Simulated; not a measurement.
# Monolayer RuSeS (1H type, a generated structure): relaxation and tunnelling images, part 2 of 3

Aim: relax monolayer RuSeS (1H type, a generated structure), then simulate its STM images at several biases.

DFT PBE+D3(BJ), scalar-relativistic, plane waves, PAW. Earlier steps stand in the parts before.

## Step 4: Relaxing the atoms

Input file input.yaml:

```yaml
crystal:
  lattice:
    - [3.2761753489, 0.0, 0.0]
    - [-1.6380876744, 2.8372510794, 0.0]
    - [0.0, 0.0, 20.0719045046]
  atoms:
    - { symbol: Ru, position: [0.0, 0.0, 0.510486239], spin: 0.24 }
    - { symbol: S, position: [0.3333333333, 0.6666666667, 0.576522497] }
    - { symbol: Se, position: [0.3333333333, 0.6666666667, 0.423477503] }
basis:
  ecutwfc: 420
  fft_grid_basis: typed
kpoints:
  mp_grid: { grid: [9, 9, 1] }
hamiltonian:
  xc: pbe
  dispersion: d3bj
scf:
  occupations: { method: gaussian, width: 0.05 }
output:
  forces: true
  eigenvalues: true
  populations: true
efield:
  axis: 3
  dipole_correction: true
  ramp_width: 0.04
magnetization:
  spin_polarized: true
relax:
  adjacent_minimum: "off"
  f_tol: 0.04
  max_steps: 40
```

Command:

```console
$ dft run input.yaml --threads 1 --pin off --max-ram 2211MiB --backend cpu --events-out ev --progress --plain --runs-dir out
```

The program printed:

```text
Warning: RAYON_NUM_THREADS=1 ignored (pool sized by the plan → 1); use --threads N
Engine: dft, x86_64-unknown-linux-gnu
Pseudopotentials: kind: paw
Pseudopotential: Ru, paw, valence charge 16, recommended cutoff 420 eV (normal), Ru.paw
Pseudopotential: S, paw, valence charge 6, recommended cutoff 420 eV (normal), S.paw
Pseudopotential: Se, paw, valence charge 16, recommended cutoff 420 eV (normal), Se.paw
Functional definition: PBE
  parameter kappa = 0.804
  parameter beta = 0.06672455060314922
  exchange = pbe_x(kappa = kappa, mu = beta*pi^2/3)
  correlation = pbe_c(beta = beta)
Crystal: 3 atoms, lattice volume = 186.575 Å³
Basis set: ecut = 420 eV, 3703 PW (Γ), exchange–correlation on 48×48×270 points (8 copies of the dense FFT grid, shifted against one another)
Bands: 24, of which v1, the nominal top of the filled ones, is band 19 counted from 1 (18 counted from 0)
Symmetry: 6 space group operations
k-points: 12 of 81 (time reversal used)
Non-local potential: Ru, projectors of the file, l = 0: 3, l = 1: 2, l = 2: 2, l = 3: 1
Non-local potential: S, projectors of the file, l = 0: 2, l = 1: 2, l = 2: 2
Non-local potential: Se, projectors of the file, l = 0: 2, l = 1: 2, l = 2: 3, l = 3: 1
PAW form: soft (Blöchl's): semilocal exchange-correlation on the pseudo side does not see the compensation charge
PAW one-centre angular grid: Ru, 590 points (default); XC on 64 Gauss nodes
PAW one-centre angular grid: S, 110 points (default); XC on 64 Gauss nodes
PAW one-centre angular grid: Se, 590 points (default); XC on 64 Gauss nodes
Initial density: superposition of atomic densities (neutral atoms: chi_scale 0, normalization atom)
Starting moments: Σ|m| = 0.24 μB on 1 of 3 sites
Initial wavefunctions: pseudopotential atomic-orbital guess
Functional: x = pbe(κ = 0.804, μ = 0.2195149727645171), c = pbe(β = 0.06672455060314922)
SCF iter   1: F=—  HF=-12252.001350 eV  |F-HF|=—  |Δ(HF+E_count)|=         —  Δρ=1.91e-2 (↑1.91e-2 ↓1.91e-2)  dr2=2.83e0  dr2_m=3.09e-3  M=0.323 μB ∫|m|=0.326 μB  β_m=0.86  ethr=3.10e-3  p=-0.000 e·Å  D=-1.31e-8 V/Å  ΔV_dip=0.00 eV  dr2_dipole=3.61e-2  V_vac-E_F(+/−)=5.16/5.16 eV  ⟨swp⟩=9.3  Hψ=3174  notcnv=0
Mixer restart at iter 1: flushing history
efield: sawtooth ramp at fractional position 0.9800 (placed from the atoms, in the widest stretch of the axis that holds none; the zero of the levels goes with the place), width 0.0400; the density the first Hamiltonian is built on has a dipole p = -0.000 e·Å; the dipole correction subtracts the counter field D = -1.31e-8 V/Å, which shifts the + side's vacuum level by +0.00 eV against the − side's; the planar-averaged density in the ramp window peaks in size at 4.6e-6 e/Å³
preconditioner: auto → LDOS  [metal: Δε(μ)=0.021 eV  Ē_g=8.994 eV  σ=0.050 eV  W_gap=0.23  n_scr=12 (ndim 8)  ℏωp=12.2 eV  f_vac=0.666  D(μ)=6.09/eV (n_scr^D=56)]
spin=Collinear: LDOS preconditioning applied to the charge; magnetization (m = ρ↑ − ρ↓) channel mixes plain (no charge-response kernel on spin).
SCF iter   2: F=—  HF=-12251.370454 eV  |F-HF|=—  |Δ(HF+E_count)|=   6.31e-1  Δρ=1.26e-2 (↑1.25e-2 ↓1.26e-2)  dr2=1.32e0  dr2_m=4.87e-4  M=0.342 μB ∫|m|=0.346 μB  β_m=0.54  ethr=3.10e-3  p=0.008 e·Å  D=7.32e-3 V/Å  ΔV_dip=-0.15 eV  dr2_dipole=4.22e-2  V_vac-E_F(+/−)=5.01/5.15 eV  ⟨swp⟩=2.2  Hψ=913  notcnv=0  defer=15
density mixer auto → msr1: a metal under ldos (density of states about μ 1.48 of a free-electron gas's, 12 screened modes)
SCF iter   3: F=—  HF=-12251.054743 eV  |F-HF|=—  |Δ(HF+E_count)|=   3.16e-1  Δρ=2.37e-3 (↑2.31e-3 ↓2.37e-3)  dr2=8.07e-2  dr2_m=7.14e-4  M=0.358 μB ∫|m|=0.368 μB  β_m=0.66  ethr=3.10e-3  p=0.009 e·Å  D=8.40e-3 V/Å  ΔV_dip=-0.17 eV  dr2_dipole=1.99e-2  V_vac-E_F(+/−)=4.91/5.08 eV  ⟨swp⟩=2.0  Hψ=865  notcnv=0  defer=16
SCF iter   4: F=—  HF=-12251.064418 eV  |F-HF|=—  |Δ(HF+E_count)|=         —  Δρ=7.08e-4 (↑7.08e-4 ↓6.61e-4)  dr2=1.87e-2  dr2_m=1.95e-4  M=0.336 μB ∫|m|=0.345 μB  β_m=0.66  ethr=2.12e-4  p=0.001 e·Å  D=1.31e-3 V/Å  ΔV_dip=-0.03 eV  dr2_dipole=5.33e-3  V_vac-E_F(+/−)=4.92/4.95 eV  ⟨swp⟩=2.7  Hψ=1001  notcnv=0  defer=17
SCF iter   5: F=—  HF=-12251.063681 eV  |F-HF|=—  |Δ(HF+E_count)|=   7.36e-4  Δρ=3.87e-4 (↑3.87e-4 ↓3.87e-4)  dr2=5.42e-3  dr2_m=1.63e-4  M=0.321 μB ∫|m|=0.331 μB  β_m=0.83  ethr=4.91e-5  p=-0.003 e·Å  D=-2.43e-3 V/Å  ΔV_dip=0.05 eV  dr2_dipole=1.69e-3  V_vac-E_F(+/−)=4.93/4.88 eV  ⟨swp⟩=1.9  Hψ=608  notcnv=0  defer=17
SCF iter   6: F=—  HF=-12251.063358 eV  |F-HF|=—  |Δ(HF+E_count)|=   3.24e-4  Δρ=1.55e-4 (↑6.16e-5 ↓1.55e-4)  dr2=7.87e-5  dr2_m=1.17e-5  M=0.301 μB ∫|m|=0.311 μB  β_m=0.91  ethr=1.43e-5  p=-0.008 e·Å  D=-8.21e-3 V/Å  ΔV_dip=0.16 eV  dr2_dipole=1.15e-5  V_vac-E_F(+/−)=4.96/4.79 eV  ⟨swp⟩=2.4  Hψ=781  notcnv=0  defer=17
SCF iter   7: F=—  HF=-12251.063374 eV  |F-HF|=—  |Δ(HF+E_count)|=   1.57e-5  Δρ=3.80e-5 (↑3.80e-5 ↓2.85e-5)  dr2=4.86e-6  dr2_m=1.15e-6  M=0.298 μB ∫|m|=0.307 μB  β_m=0.93  ethr=2.07e-7  p=-0.009 e·Å  D=-9.20e-3 V/Å  ΔV_dip=0.18 eV  dr2_dipole=2.93e-7  V_vac-E_F(+/−)=4.96/4.78 eV  ⟨swp⟩=2.6  Hψ=1067  notcnv=0  defer=17
SCF iter   8: F=—  HF=-12251.063374 eV  |F-HF|=—  |Δ(HF+E_count)|=   7.15e-8  Δρ=1.86e-5 (↑1.86e-5 ↓1.72e-5)  dr2=7.65e-7  dr2_m=4.33e-7  M=0.296 μB ∫|m|=0.305 μB  β_m=0.89  ethr=1.28e-8  p=-0.010 e·Å  D=-9.54e-3 V/Å  ΔV_dip=0.19 eV  dr2_dipole=1.44e-9  V_vac-E_F(+/−)=4.97/4.77 eV  ⟨swp⟩=2.9  Hψ=1133  notcnv=0  defer=17
SCF iter   9: F=—  HF=-12251.063374 eV  |F-HF|=—  |Δ(HF+E_count)|=   8.77e-8  Δρ=8.27e-6 (↑7.91e-6 ↓8.27e-6)  dr2=1.40e-7  dr2_m=9.14e-8  M=0.296 μB ∫|m|=0.304 μB  β_m=0.88  ethr=2.01e-9  p=-0.010 e·Å  D=-9.61e-3 V/Å  ΔV_dip=0.19 eV  dr2_dipole=1.34e-9  V_vac-E_F(+/−)=4.96/4.77 eV  ⟨swp⟩=2.8  Hψ=1175  notcnv=0  defer=17
SCF iter  10: F=-12251.063374 eV  HF=-12251.063374 eV  |F-HF|=2.68e-8  |Δ(HF+E_count)|=   1.20e-7  Δρ=2.76e-6 (↑2.76e-6 ↓2.53e-6)  dr2=7.24e-8  dr2_m=4.26e-9  M=0.295 μB ∫|m|=0.304 μB  ethr=3.70e-10  p=-0.010 e·Å  D=-9.65e-3 V/Å  ΔV_dip=0.19 eV  dr2_dipole=2.86e-9  V_vac-E_F(+/−)=4.96/4.77 eV  ⟨swp⟩=6.8  Hψ=2420  notcnv=0
SCF 1 converged in 10 iterations: F = -12251.063374 eV  dr2 = 7.24e-8
relax step   1: F+E_penalty+E_count = -12251.06337386 eV  Δ(F+E_penalty+E_count) = +0.000e0 eV  max|allowed force component| = 1.025e-1 eV/Å  Δτ_max = 0.0000 Å  (10 SCF iters, dr2 threshold 4.00e-5 eV, accepted)
Initial density: handed on by an earlier stage of this run
Starting moments: Σ|m| = 0.24 μB on 1 of 3 sites; this step starts from the density that it was given
Initial wavefunctions: those handed on with the density
iter 1 solved again at ethr=4.26e-7 eV; its pass at ethr=3.10e-3 eV (dr2=1.62e-4 eV) is discarded
SCF iter   1: F=—  HF=-12251.064012 eV  |F-HF|=—  |Δ(HF+E_count)|=         —  Δρ=3.07e-4 (↑3.07e-4 ↓2.84e-4)  dr2=1.58e-4  dr2_m=2.54e-6  M=0.296 μB ∫|m|=0.304 μB  β_m=1.00  ethr=4.26e-7  p=-0.010 e·Å  D=-9.65e-3 V/Å  ΔV_dip=0.19 eV  dr2_dipole=2.74e-7  V_vac-E_F(+/−)=4.99/4.79 eV  ⟨swp⟩=2.0  Hψ=1954  notcnv=0  defer=17
efield: sawtooth ramp at fractional position 0.9800 (handed on by an earlier solve), width 0.0400; the density the first Hamiltonian is built on has a dipole p = -0.010 e·Å; the dipole correction subtracts the counter field D = -9.65e-3 V/Å, which shifts the + side's vacuum level by +0.19 eV against the − side's; the planar-averaged density in the ramp window peaks in size at 3.3e-6 e/Å³
preconditioner: auto → LDOS  [metal: Δε(μ)=0.041 eV  Ē_g=8.671 eV  σ=0.050 eV  W_gap=0.42  n_scr=10 (ndim 8)  ℏωp=12.2 eV  f_vac=0.672  D(μ)=3.93/eV (n_scr^D=12)]
spin=Collinear: LDOS preconditioning applied to the charge; magnetization (m = ρ↑ − ρ↓) channel mixes plain (no charge-response kernel on spin).
SCF iter   2: F=—  HF=-12251.063977 eV  |F-HF|=—  |Δ(HF+E_count)|=   3.57e-5  Δρ=2.03e-4 (↑2.03e-4 ↓2.02e-4)  dr2=7.19e-5  dr2_m=2.28e-7  M=0.296 μB ∫|m|=0.305 μB  β_m=0.57  ethr=4.17e-7  p=-0.010 e·Å  D=-9.56e-3 V/Å  ΔV_dip=0.19 eV  dr2_dipole=2.83e-8  V_vac-E_F(+/−)=4.98/4.79 eV  ⟨swp⟩=1.0  Hψ=576  notcnv=0  defer=17
density mixer auto → msr1: a metal under ldos (density of states about μ 1.46 of a free-electron gas's, 12 screened modes)
SCF iter   3: F=—  HF=-12251.063992 eV  |F-HF|=—  |Δ(HF+E_count)|=   1.58e-5  Δρ=3.70e-5 (↑3.51e-5 ↓3.70e-5)  dr2=1.81e-6  dr2_m=1.21e-6  M=0.298 μB ∫|m|=0.306 μB  β_m=0.78  ethr=1.89e-7  p=-0.010 e·Å  D=-9.35e-3 V/Å  ΔV_dip=0.19 eV  dr2_dipole=5.63e-8  V_vac-E_F(+/−)=4.98/4.79 eV  ⟨swp⟩=2.1  Hψ=864  notcnv=0  defer=17
SCF iter   4: F=—  HF=-12251.063995 eV  |F-HF|=—  |Δ(HF+E_count)|=   2.86e-6  Δρ=6.44e-6 (↑4.45e-6 ↓6.44e-6)  dr2=1.53e-7  dr2_m=2.38e-8  M=0.298 μB ∫|m|=0.307 μB  β_m=0.75  ethr=4.77e-9  p=-0.010 e·Å  D=-9.27e-3 V/Å  ΔV_dip=0.19 eV  dr2_dipole=6.51e-9  V_vac-E_F(+/−)=4.98/4.79 eV  ⟨swp⟩=2.5  Hψ=1149  notcnv=0  defer=17
iter 5 did not close the SCF: its close was put off for a magnetic moment that had not settled (scf_convergence_deferred on its scf_iter line)
SCF iter   5: F=-12251.063995 eV  HF=-12251.063995 eV  |F-HF|=1.75e-8  |Δ(HF+E_count)|=   2.39e-7  Δρ=2.51e-6 (↑1.73e-6 ↓2.51e-6)  dr2=2.54e-8  dr2_m=2.77e-9  M=0.298 μB ∫|m|=0.307 μB  β_m=0.87  ethr=2.63e-10  p=-0.010 e·Å  D=-9.26e-3 V/Å  ΔV_dip=0.19 eV  dr2_dipole=3.49e-10  V_vac-E_F(+/−)=4.98/4.79 eV  ⟨swp⟩=7.3  Hψ=2945  notcnv=0
iter 6 did not close the SCF: its close was put off for a magnetic moment that had not settled (scf_convergence_deferred on its scf_iter line)
SCF iter   6: F=-12251.063995 eV  HF=-12251.063995 eV  |F-HF|=3.69e-9  |Δ(HF+E_count)|=   1.15e-8  Δρ=9.55e-7 (↑6.41e-7 ↓9.55e-7)  dr2=1.25e-8  dr2_m=3.37e-10  M=0.298 μB ∫|m|=0.307 μB  β_m=0.85  ethr=6.69e-11  p=-0.010 e·Å  D=-9.25e-3 V/Å  ΔV_dip=0.19 eV  dr2_dipole=2.45e-9  V_vac-E_F(+/−)=4.98/4.79 eV  ⟨swp⟩=2.8  Hψ=2217  notcnv=0
iter 7 did not close the SCF: its close was put off for a magnetic moment that had not settled (scf_convergence_deferred on its scf_iter line)
SCF iter   7: F=-12251.063995 eV  HF=-12251.063995 eV  |F-HF|=5.22e-10  |Δ(HF+E_count)|=   1.57e-8  Δρ=3.67e-7 (↑2.12e-7 ↓3.67e-7)  dr2=1.86e-9  dr2_m=8.61e-11  M=0.298 μB ∫|m|=0.307 μB  β_m=0.93  ethr=3.29e-11  p=-0.010 e·Å  D=-9.25e-3 V/Å  ΔV_dip=0.19 eV  dr2_dipole=3.74e-10  V_vac-E_F(+/−)=4.98/4.79 eV  ⟨swp⟩=2.1  Hψ=1872  notcnv=0
SCF iter   8: F=-12251.063995 eV  HF=-12251.063995 eV  |F-HF|=4.93e-10  |Δ(HF+E_count)|=  6.93e-10  Δρ=1.17e-7 (↑1.17e-7 ↓8.95e-8)  dr2=1.70e-10  dr2_m=3.63e-12  M=0.298 μB ∫|m|=0.307 μB  ethr=4.89e-12  p=-0.010 e·Å  D=-9.24e-3 V/Å  ΔV_dip=0.19 eV  dr2_dipole=2.26e-11  V_vac-E_F(+/−)=4.98/4.79 eV  ⟨swp⟩=1.8  Hψ=1495  notcnv=0
SCF 2 converged in 8 iterations: F = -12251.063995 eV  dr2 = 1.70e-10
relax step   2: F+E_penalty+E_count = -12251.06399548 eV  Δ(F+E_penalty+E_count) = -6.216e-4 eV  max|allowed force component| = 4.310e-2 eV/Å  Δτ_max = 0.0079 Å  (8 SCF iters, accepted)
SCF iter   1: F=—  HF=-12251.064090 eV  |F-HF|=—  |Δ(HF+E_count)|=         —  Δρ=1.76e-4 (↑1.76e-4 ↓1.49e-4)  dr2=1.05e-4  dr2_m=6.46e-7  M=0.298 μB ∫|m|=0.307 μB  β_m=1.00  ethr=4.92e-7  p=-0.010 e·Å  D=-9.24e-3 V/Å  ΔV_dip=0.19 eV  dr2_dipole=7.04e-6  V_vac-E_F(+/−)=4.99/4.80 eV  ⟨swp⟩=3.5  Hψ=1535  notcnv=0  defer=4
efield: sawtooth ramp at fractional position 0.9800 (handed on by an earlier solve), width 0.0400; the density the first Hamiltonian is built on has a dipole p = -0.010 e·Å; the dipole correction subtracts the counter field D = -9.24e-3 V/Å, which shifts the + side's vacuum level by +0.19 eV against the − side's; the planar-averaged density in the ramp window peaks in size at 3.3e-6 e/Å³
preconditioner: auto → LDOS  [metal: Δε(μ)=0.039 eV  Ē_g=8.676 eV  σ=0.050 eV  W_gap=0.40  n_scr=10 (ndim 8)  ℏωp=12.2 eV  f_vac=0.672  D(μ)=3.93/eV (n_scr^D=12)]
spin=Collinear: LDOS preconditioning applied to the charge; magnetization (m = ρ↑ − ρ↓) channel mixes plain (no charge-response kernel on spin).
SCF iter   2: F=—  HF=-12251.064045 eV  |F-HF|=—  |Δ(HF+E_count)|=   4.59e-5  Δρ=1.14e-4 (↑1.14e-4 ↓1.10e-4)  dr2=4.87e-5  dr2_m=2.89e-8  M=0.298 μB ∫|m|=0.307 μB  β_m=0.57  ethr=2.75e-7  p=-0.010 e·Å  D=-9.28e-3 V/Å  ΔV_dip=0.19 eV  dr2_dipole=3.21e-6  V_vac-E_F(+/−)=4.99/4.80 eV  ⟨swp⟩=1.0  Hψ=768  notcnv=0  defer=4
density mixer auto → msr1: a metal under ldos (density of states about μ 1.46 of a free-electron gas's, 12 screened modes)
SCF iter   3: F=—  HF=-12251.064042 eV  |F-HF|=—  |Δ(HF+E_count)|=   2.65e-6  Δρ=2.32e-5 (↑1.60e-5 ↓2.32e-5)  dr2=7.13e-7  dr2_m=3.25e-7  M=0.298 μB ∫|m|=0.307 μB  β_m=0.78  ethr=1.28e-7  p=-0.010 e·Å  D=-9.39e-3 V/Å  ΔV_dip=0.19 eV  dr2_dipole=2.01e-10  V_vac-E_F(+/−)=4.99/4.80 eV  ⟨swp⟩=2.3  Hψ=801  notcnv=0  defer=4
SCF iter   4: F=—  HF=-12251.064044 eV  |F-HF|=—  |Δ(HF+E_count)|=   2.13e-6  Δρ=4.56e-6 (↑4.56e-6 ↓3.95e-6)  dr2=8.21e-8  dr2_m=1.56e-8  M=0.298 μB ∫|m|=0.307 μB  β_m=0.74  ethr=1.88e-9  p=-0.010 e·Å  D=-9.40e-3 V/Å  ΔV_dip=0.19 eV  dr2_dipole=8.42e-9  V_vac-E_F(+/−)=4.99/4.80 eV  ⟨swp⟩=2.5  Hψ=1056  notcnv=0  defer=4
iter 5 did not close the SCF: its close was put off for a magnetic moment that had not settled (scf_convergence_deferred on its scf_iter line)
SCF iter   5: F=-12251.064044 eV  HF=-12251.064044 eV  |F-HF|=1.84e-9  |Δ(HF+E_count)|=   7.47e-8  Δρ=1.52e-6 (↑1.52e-6 ↓1.38e-6)  dr2=1.49e-8  dr2_m=2.15e-9  M=0.298 μB ∫|m|=0.307 μB  β_m=0.79  ethr=2.16e-10  p=-0.010 e·Å  D=-9.39e-3 V/Å  ΔV_dip=0.19 eV  dr2_dipole=1.47e-9  V_vac-E_F(+/−)=4.99/4.80 eV  ⟨swp⟩=6.8  Hψ=2766  notcnv=0
iter 6 did not close the SCF: its close was put off for a magnetic moment that had not settled (scf_convergence_deferred on its scf_iter line)
SCF iter   6: F=-12251.064044 eV  HF=-12251.064044 eV  |F-HF|=1.07e-9  |Δ(HF+E_count)|=   3.49e-9  Δρ=6.94e-7 (↑5.43e-7 ↓6.94e-7)  dr2=3.50e-9  dr2_m=2.71e-10  M=0.298 μB ∫|m|=0.307 μB  β_m=0.83  ethr=3.93e-11  p=-0.010 e·Å  D=-9.38e-3 V/Å  ΔV_dip=0.19 eV  dr2_dipole=7.13e-10  V_vac-E_F(+/−)=4.99/4.80 eV  ⟨swp⟩=2.8  Hψ=2041  notcnv=0
SCF iter   7: F=-12251.064044 eV  HF=-12251.064044 eV  |F-HF|=4.46e-10  |Δ(HF+E_count)|=   2.28e-9  Δρ=2.36e-7 (↑1.66e-7 ↓2.36e-7)  dr2=1.03e-9  dr2_m=1.98e-11  M=0.298 μB ∫|m|=0.307 μB  ethr=9.22e-12  p=-0.010 e·Å  D=-9.37e-3 V/Å  ΔV_dip=0.19 eV  dr2_dipole=2.18e-10  V_vac-E_F(+/−)=4.99/4.80 eV  ⟨swp⟩=2.9  Hψ=1852  notcnv=0
SCF 3 converged in 7 iterations: F = -12251.064044 eV  dr2 = 1.03e-9
relax step   3: F+E_penalty+E_count = -12251.06404410 eV  Δ(F+E_penalty+E_count) = -4.862e-5 eV  max|allowed force component| = 2.063e-2 eV/Å  Δτ_max = 0.0026 Å  (7 SCF iters, accepted)
SCF converged after 7 iterations
Magnetization: 0.2981 μB (19.1491 up, 18.8509 down)
Absolute magnetization: 0.3044 μB (∫|ρ↑−ρ↓|, with the PAW one-centre terms)
Spin contamination: 0.0006 ħ² per cell (⟨S²⟩ above its minimum at these occupations)
Per-site moments (μB) at R_I (Å): [(0.1730002639181682, 0.9513150121235766), (0.002431309636532647, 0.9513150121235766), (0.045536114410573446, 1.0663997853456955)]
Free energy (F): -12251.064044 eV
Harris-Foulkes:  -12251.064044 eV  (|F-HF|=4.46e-10)
Internal energy: -12251.059131 eV  (E = F + TS)
E sigma→0 (E₀):  -12251.061587 eV
Entropy (-TS):   -0.004913 eV (-1.638 meV/atom)
Fermi energy:    0.194959 eV
Dipole field:    D = -0.009351 V/Å  (p = -0.009641 e·Å, saw-weighted, corrected)
Work function:   Φ+ = 4.9899 eV   Φ− = 4.8022 eV
Levels:          The Fermi level and band energies are counted from a zero that moves with the ramp; work functions are not
--- Per-component energies (eV) ---
  E_band       = -993.556965
  E_kinetic    = 739.670324
  E_local      = -33165.409079  (includes V_loc(G=0)·N_el)
  E_nonlocal   = -220.730527
  E_hartree    = 16043.364494
  E_xc         = -390.769883
  E_vxc        = -423.388130  (∫ρ·V_xc dr)
  E_paw        = -5973.961454  (= ΣΔE_a)
  E_vpaw       = -10.318325  (= ΣTr[D̂ρ^β])
  E_aug_tail   = -0.000785  (compensation charges beyond the density's cutoff)
  E_efield     = 0.000045  (sawtooth field / dipole correction)
  E_vefield    = -0.112160  (∫n·V_field dr)
  E_ewald      = 10717.665156
  E_disp       = -0.887421  (pairwise vdW)
  E_smearing   = -0.004913  (= −TS)
  E_closure    = 0.000000  (closes the sum)
  Σ components = -12251.064044   (vs F -12251.064044, Δ=0.00e0)
--- Forces (eV/Å), atoms counted from 1 ---
  atom   1  Ru    -0.00000000     0.00000000    -0.01877784
  atom   2  S      0.00000000    -0.00000000     0.02062856
  atom   3  Se     0.00000000    -0.00000000    -0.00186658
  max |Σ_I F_I| component: 1.59e-5 eV/Å
--- Band table (eV; the first three rows and the last of 24) ---
  k-point 0 ↑: bands = ["-72.9998", "-48.2762", "-48.2762", "-48.2345", "-48.2345", "-48.2215", "-43.0117", "-43.0117", "-43.0084", "-14.9940", "-13.7775", "-6.2708", "-4.3398", "-4.3398", "-2.7763", "-2.6836", "-2.6836", "-0.7704", "1.5791", "1.5791", "1.9899", "1.9899", "4.1991", "4.8170"]
  k-point 1 ↑: bands = ["-72.9987", "-48.2762", "-48.2757", "-48.2347", "-48.2346", "-48.2213", "-43.0258", "-43.0151", "-43.0058", "-14.8360", "-13.6880", "-6.1075", "-4.6053", "-4.2598", "-3.2206", "-2.7806", "-2.3402", "-0.8682", "0.8935", "1.5198", "1.6253", "1.9261", "4.5183", "5.0495"]
  k-point 2 ↑: bands = ["-72.9961", "-48.2762", "-48.2744", "-48.2353", "-48.2347", "-48.2206", "-43.0609", "-43.0235", "-42.9995", "-14.4043", "-13.4442", "-5.8240", "-5.0215", "-4.1740", "-3.8373", "-2.8105", "-2.4342", "-1.2981", "0.1233", "0.9654", "1.4067", "2.1594", "5.1881", "5.6728"]
  k-point 11 ↓: bands = ["-72.8436", "-48.2645", "-48.2641", "-48.2272", "-48.2270", "-48.2107", "-42.9372", "-42.9221", "-42.8544", "-13.1693", "-12.5664", "-6.0796", "-5.3272", "-4.7416", "-4.4603", "-3.7029", "-2.8226", "-1.7258", "-0.6741", "1.1632", "1.3082", "2.5612", "5.7308", "6.1778"]
--- Relaxed structure (3 steps of the walk, 3 accepted, 0 SCFs on fresh bases) ---
  F+E_penalty+E_count = -12251.06404410 eV   max|allowed force component| = 2.063e-2 eV/Å
  atoms:
    - { symbol: Ru, position: [9.512318702332052e-20, -3.695987256173655e-17, 0.5108495734728281] }
    - { symbol: S, position: [0.33333333333333326, 0.6666666666666665, 0.5765842109851159] }
    - { symbol: Se, position: [0.33333333333333326, 0.6666666666666665, 0.42305245454205564] }
--- Löwdin populations: 3 sites ---
  site symbol       q [e]    m [muB]
     0     Ru     15.7147     0.1984
     1      S      5.9930     0.0067
     2     Se     16.0857     0.0893
  spilling = 0.005435 (of n_electrons = 38.000000)
```

It took 21 s on 1 thread of Intel Xeon 6975P-C (Granite Rapids), shared host; peak memory 0.53 GiB.

Relaxation path:

| step | energy from step 1 (eV/cell) | largest force component (eV/Å) |
| --- | --- | --- |
| 1 | 0.0000 | 0.1025 |
| 2 | -0.0006 | 0.0431 |
| 3 | -0.0007 | 0.0206 |

Step 1 is the start.

From the log: work function 4.99 eV (top face), 4.80 eV (bottom face); dipole along +c -0.010 e·Å per cell.

(Part 2 of 3 ends here.)
